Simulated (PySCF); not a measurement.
# Na···C2H4···CN: magnetic exchange, part 2 of 2

PySCF 2.14.0. Atoms count from 0. Earlier steps stand in the parts before.

### Step 5. Magnetic exchange: CASSCF and SC-NEVPT2/def2-SVP (4,4)

Job settings and geometry (Å):

```
{"job": {"kind": "cas", "basis": "def2-SVP", "active": "natural", "max": 6, "thr": 0.008, "zfs": false}, "charge": 0, "high_spin_multiplicity": 3, "spin_sites": [[[0], 1], [[1, 2], 1]]}
Na     0.126200    -0.000000    -3.161700
C      0.126200    -0.000000     1.843600
N     -1.009500    -0.000000     1.843600
C      0.784400     0.000200    -0.087200
C     -0.532000     0.000200    -0.087400
H      1.355100    -0.914100    -0.087000
H      1.356000     0.913800    -0.088400
H     -1.103500     0.913900    -0.087000
H     -1.102800    -0.914000    -0.088400
```

Level: CASSCF and SC-NEVPT2/def2-SVP spin states, gas phase.

The program printed:

```text
start orbitals: natural orbitals of the high-spin HF determinant (converged)
active space: 4 electrons in 4 orbitals, 18 closed; orbitals optimised for multiplicities 3 1
macro   0  E = -331.8552438835  dE =  0.000e+00  |g| = 5.300e-02
macro   1  E = -331.8566505202  dE = -1.407e-03  |g| = 2.353e-02
macro   2  E = -331.8572492180  dE = -5.987e-04  |g| = 1.455e-02
macro   3  E = -331.8573783761  dE = -1.292e-04  |g| = 9.220e-03
macro   4  E = -331.8574927859  dE = -1.144e-04  |g| = 7.211e-03
macro   5  E = -331.8575379805  dE = -4.519e-05  |g| = 7.684e-03
macro   6  E = -331.8576535253  dE = -1.155e-04  |g| = 8.782e-03
macro   7  E = -331.8577797809  dE = -1.263e-04  |g| = 1.194e-02
macro   8  E = -331.8579110301  dE = -1.312e-04  |g| = 1.391e-02
macro   9  E = -331.8580455261  dE = -1.345e-04  |g| = 1.108e-02
macro  10  E = -331.8581144941  dE = -6.897e-05  |g| = 6.323e-03
macro  11  E = -331.8581331570  dE = -1.866e-05  |g| = 3.434e-03
macro  12  E = -331.8581471046  dE = -1.395e-05  |g| = 2.683e-03
macro  13  E = -331.8581568901  dE = -9.785e-06  |g| = 3.360e-03
macro  14  E = -331.8581655660  dE = -8.676e-06  |g| = 2.859e-03
macro  15  E = -331.8581681590  dE = -2.593e-06  |g| = 1.306e-03
macro  16  E = -331.8581697992  dE = -1.640e-06  |g| = 7.428e-04
macro  17  E = -331.8581701725  dE = -3.733e-07  |g| = 6.700e-04
macro  18  E = -331.8581706439  dE = -4.714e-07  |g| = 4.310e-04
macro  19  E = -331.8581707954  dE = -1.516e-07  |g| = 3.304e-04
macro  20  E = -331.8581708915  dE = -9.610e-08  |g| = 2.187e-04
CASSCF converged, mean energy = -331.8581708915
2S+1 = 3  root 0  E(CAS) = -331.85031703  E(NEVPT2) = -332.37809539  occupations 1.965 1.001 1.000 0.035
2S+1 = 1  root 0  E(CAS) = -331.86602475  E(NEVPT2) = -332.39919565  occupations 1.966 1.611 0.388 0.035
```

Run time: 1.2 s. Hardware: 1 thread of Arm Neoverse V1, shared host.

Key values:

```
                   quantity           value
                 J (CASSCF)      -1724 cm⁻¹
                 J (NEVPT2)      -2315 cm⁻¹
low less high spin (NEVPT2)  -13.2 kcal/mol
         diradical index y0            0.39
```

### Step 6. Magnetic exchange: M06-2X/def2-SVP, other SCF options

The job, as its differences from that of step 5:

```diff
@@ -1,2 +1,2 @@
-{"job": {"kind": "cas", "basis": "def2-SVP", "active": "natural", "max": 6, "thr": 0.008, "zfs": false}, "charge": 0, "high_spin_multiplicity": 3, "spin_sites": [[[0], 1], [[1, 2], 1]]}
+{"job": {"kind": "bs", "xc": "M06-2X", "grid": 2, "basis": "def2-SVP", "rks": true, "scf": {"diis_space": 4, "max_cycle": 91}}, "charge": 0, "high_spin_multiplicity": 3, "spin_sites": [[[0], 1], [[1, 2], 1]]}
 Na     0.126200    -0.000000    -3.161700
```

Level: M06-2X/def2-SVP high-spin, broken-symmetry and restricted single points, gas phase.

The program printed:

```text
high-spin state, multiplicity 3
final grid: 77424 points
cycle   1  E = -333.2074812794  dE =  6.927e-01  |g| = 2.459e-01  |ddm| = 2.246e+00
cycle   2  E = -333.1907406168  dE =  1.674e-02  |g| = 3.504e-01  |ddm| = 7.284e-01
cycle   3  E = -333.2457894752  dE = -5.505e-02  |g| = 4.411e-02  |ddm| = 3.268e-01
cycle   4  E = -333.2467938336  dE = -1.004e-03  |g| = 2.592e-02  |ddm| = 9.308e-02
cycle   5  E = -333.2472602106  dE = -4.664e-04  |g| = 5.364e-03  |ddm| = 5.285e-02
cycle   6  E = -333.2473170986  dE = -5.689e-05  |g| = 2.999e-03  |ddm| = 2.126e-02
cycle   7  E = -333.2473369990  dE = -1.990e-05  |g| = 1.995e-03  |ddm| = 1.280e-02
cycle   8  E = -333.2473430284  dE = -6.029e-06  |g| = 1.755e-03  |ddm| = 5.855e-03
cycle   9  E = -333.2473496904  dE = -6.662e-06  |g| = 7.132e-04  |ddm| = 9.334e-03
cycle  10  E = -333.2473509782  dE = -1.288e-06  |g| = 4.753e-04  |ddm| = 3.949e-03
cycle  11  E = -333.2473513173  dE = -3.391e-07  |g| = 3.113e-04  |ddm| = 1.505e-03
cycle  12  E = -333.2473515209  dE = -2.036e-07  |g| = 1.729e-04  |ddm| = 1.422e-03
cycle  13  E = -333.2473516005  dE = -7.963e-08  |g| = 1.247e-04  |ddm| = 1.454e-03
cycle  14  E = -333.2473515976  dE =  2.964e-09  |g| = 1.017e-04  |ddm| = 4.863e-04
cycle  15  E = -333.2473516116  dE = -1.401e-08  |g| = 3.135e-05  |ddm| = 4.493e-04
cycle  16  E = -333.2473516132  dE = -1.664e-09  |g| = 2.305e-05  |ddm| = 1.524e-04
converged SCF energy = -333.2473516132

broken-symmetry state, M_S = 0, start: spins of the second site flipped
final grid: 77424 points
cycle   1  E = -333.2616995016  dE = -1.589e-02  |g| = 2.580e-02  |ddm| = 4.071e-01
cycle   2  E = -333.2660842206  dE = -4.385e-03  |g| = 1.930e-02  |ddm| = 2.079e-01
cycle   3  E = -333.2674060566  dE = -1.322e-03  |g| = 1.299e-02  |ddm| = 8.877e-02
cycle   4  E = -333.2685315340  dE = -1.125e-03  |g| = 1.109e-02  |ddm| = 1.216e-01
cycle   5  E = -333.2688036433  dE = -2.721e-04  |g| = 8.173e-03  |ddm| = 3.358e-02
cycle   6  E = -333.2692270272  dE = -4.234e-04  |g| = 6.442e-03  |ddm| = 6.043e-02
cycle   7  E = -333.2683698098  dE =  8.572e-04  |g| = 2.113e-02  |ddm| = 1.697e-01
cycle   8  E = -333.2695608684  dE = -1.191e-03  |g| = 6.385e-03  |ddm| = 8.052e-02
cycle   9  E = -333.2696637736  dE = -1.029e-04  |g| = 4.092e-03  |ddm| = 3.569e-02
cycle  10  E = -333.2696733304  dE = -9.557e-06  |g| = 3.229e-03  |ddm| = 6.748e-03
cycle  11  E = -333.2697236355  dE = -5.031e-05  |g| = 2.779e-03  |ddm| = 2.705e-02
cycle  12  E = -333.2697576012  dE = -3.397e-05  |g| = 2.345e-03  |ddm| = 2.327e-02
cycle  13  E = -333.2697581210  dE = -5.198e-07  |g| = 2.284e-03  |ddm| = 7.426e-03
cycle  14  E = -333.2697778844  dE = -1.976e-05  |g| = 1.052e-03  |ddm| = 2.116e-02
cycle  15  E = -333.2697773924  dE =  4.921e-07  |g| = 1.065e-03  |ddm| = 2.068e-03
cycle  16  E = -333.2697820996  dE = -4.707e-06  |g| = 4.899e-04  |ddm| = 1.134e-02
cycle  17  E = -333.2697833671  dE = -1.268e-06  |g| = 2.285e-04  |ddm| = 5.454e-03
cycle  18  E = -333.2697837616  dE = -3.944e-07  |g| = 2.012e-04  |ddm| = 6.410e-03
cycle  19  E = -333.2697837508  dE =  1.082e-08  |g| = 8.648e-05  |ddm| = 2.454e-03
cycle  20  E = -333.2697837943  dE = -4.351e-08  |g| = 5.066e-05  |ddm| = 1.351e-03
cycle  21  E = -333.2697837983  dE = -4.069e-09  |g| = 2.393e-05  |ddm| = 2.431e-04
converged SCF energy = -333.2697837983

<S^2> high spin = 2.0060, broken symmetry = 0.2566
E(HS) - E(BS) = 4923.30 cm-1
J_noodleman = -4923.30 cm-1
J_unprojected = -2461.65 cm-1
J_yamaguchi = -2814.27 cm-1

restricted closed-shell singlet
final grid: 77424 points
cycle   1  E = -332.8183583148  dE =  3.838e-01  |g| = 9.304e-01  |ddm| = 2.373e+00
cycle   2  E = -332.7686584290  dE =  4.970e-02  |g| = 1.232e+00  |ddm| = 2.807e+00
cycle   3  E = -333.2144225959  dE = -4.458e-01  |g| = 3.238e-01  |ddm| = 1.247e+00
cycle   4  E = -333.2670476894  dE = -5.263e-02  |g| = 4.747e-02  |ddm| = 7.566e-01
cycle   5  E = -333.2676869263  dE = -6.392e-04  |g| = 6.135e-02  |ddm| = 1.975e-01
cycle   6  E = -333.2686174254  dE = -9.305e-04  |g| = 2.295e-02  |ddm| = 5.825e-02
cycle   7  E = -333.2687493465  dE = -1.319e-04  |g| = 1.072e-02  |ddm| = 2.657e-02
cycle   8  E = -333.2687471837  dE =  2.163e-06  |g| = 1.249e-02  |ddm| = 4.195e-02
cycle   9  E = -333.2687980387  dE = -5.086e-05  |g| = 1.508e-03  |ddm| = 2.091e-02
cycle  10  E = -333.2687995236  dE = -1.485e-06  |g| = 7.072e-04  |ddm| = 6.969e-03
cycle  11  E = -333.2687996031  dE = -7.956e-08  |g| = 4.077e-04  |ddm| = 1.205e-03
cycle  12  E = -333.2687996907  dE = -8.761e-08  |g| = 1.336e-04  |ddm| = 1.210e-03
cycle  13  E = -333.2687997005  dE = -9.724e-09  |g| = 6.292e-05  |ddm| = 4.098e-04
converged SCF energy = -333.2687997005
```

Run time: 33 s. Hardware: 1 thread of Arm Neoverse V1, shared host.

J and the spin gap of this run are not to be taken as properties: the broken-symmetry state has ⟨S²⟩ 0.26 where antiparallel sites give about 1.0, so the electrons meant to stay apart are largely paired.

Key values:

```
                   quantity           value
closed shell less high spin  -13.5 kcal/mol
```

### Step 7. The levels compared

J for H = −2J S1·S2; the gap is low spin less high spin (projected; unprojected where the broken-symmetry state collapsed; or NEVPT2):

```
step                                level  geometry  J (cm⁻¹)  gap (kcal/mol)   time
   2  CASSCF and SC-NEVPT2/def2-SVP (2,2)       one     -2388           -13.7  2.8 s
   3                          HF/def2-SVP       one     -1235            -7.3  1.6 s
   5  CASSCF and SC-NEVPT2/def2-SVP (4,4)       one     -2315           -13.2  1.2 s
```

CASSCF times leave out a start SCF that an earlier step had already made.

### Step 8. What came out

What follows sums up all 2 parts.

```
                                                                 quantity                                                                    value
                 J (CASSCF) (step 2, CASSCF and SC-NEVPT2/def2-SVP (2,2))                                                               -1729 cm⁻¹
                 J (NEVPT2) (step 2, CASSCF and SC-NEVPT2/def2-SVP (2,2))                                                               -2388 cm⁻¹
low less high spin (NEVPT2) (step 2, CASSCF and SC-NEVPT2/def2-SVP (2,2))                                                           -13.7 kcal/mol
         diradical index y0 (step 2, CASSCF and SC-NEVPT2/def2-SVP (2,2))                                                                     0.37
                                                                        J  -2388 (CASSCF and SC-NEVPT2/def2-SVP (2,2)) to -1235 cm⁻¹ (HF/def2-SVP)
```

In words: Step 4 is set aside for J and the spin gap: the broken-symmetry state has ⟨S²⟩ 0.26 where antiparallel sites give about 1.0, so the electrons meant to stay apart are largely paired. The levels with a meaningful J put the low-spin state lower (antiferromagnetic coupling), from -2388 to -1235 cm⁻¹.
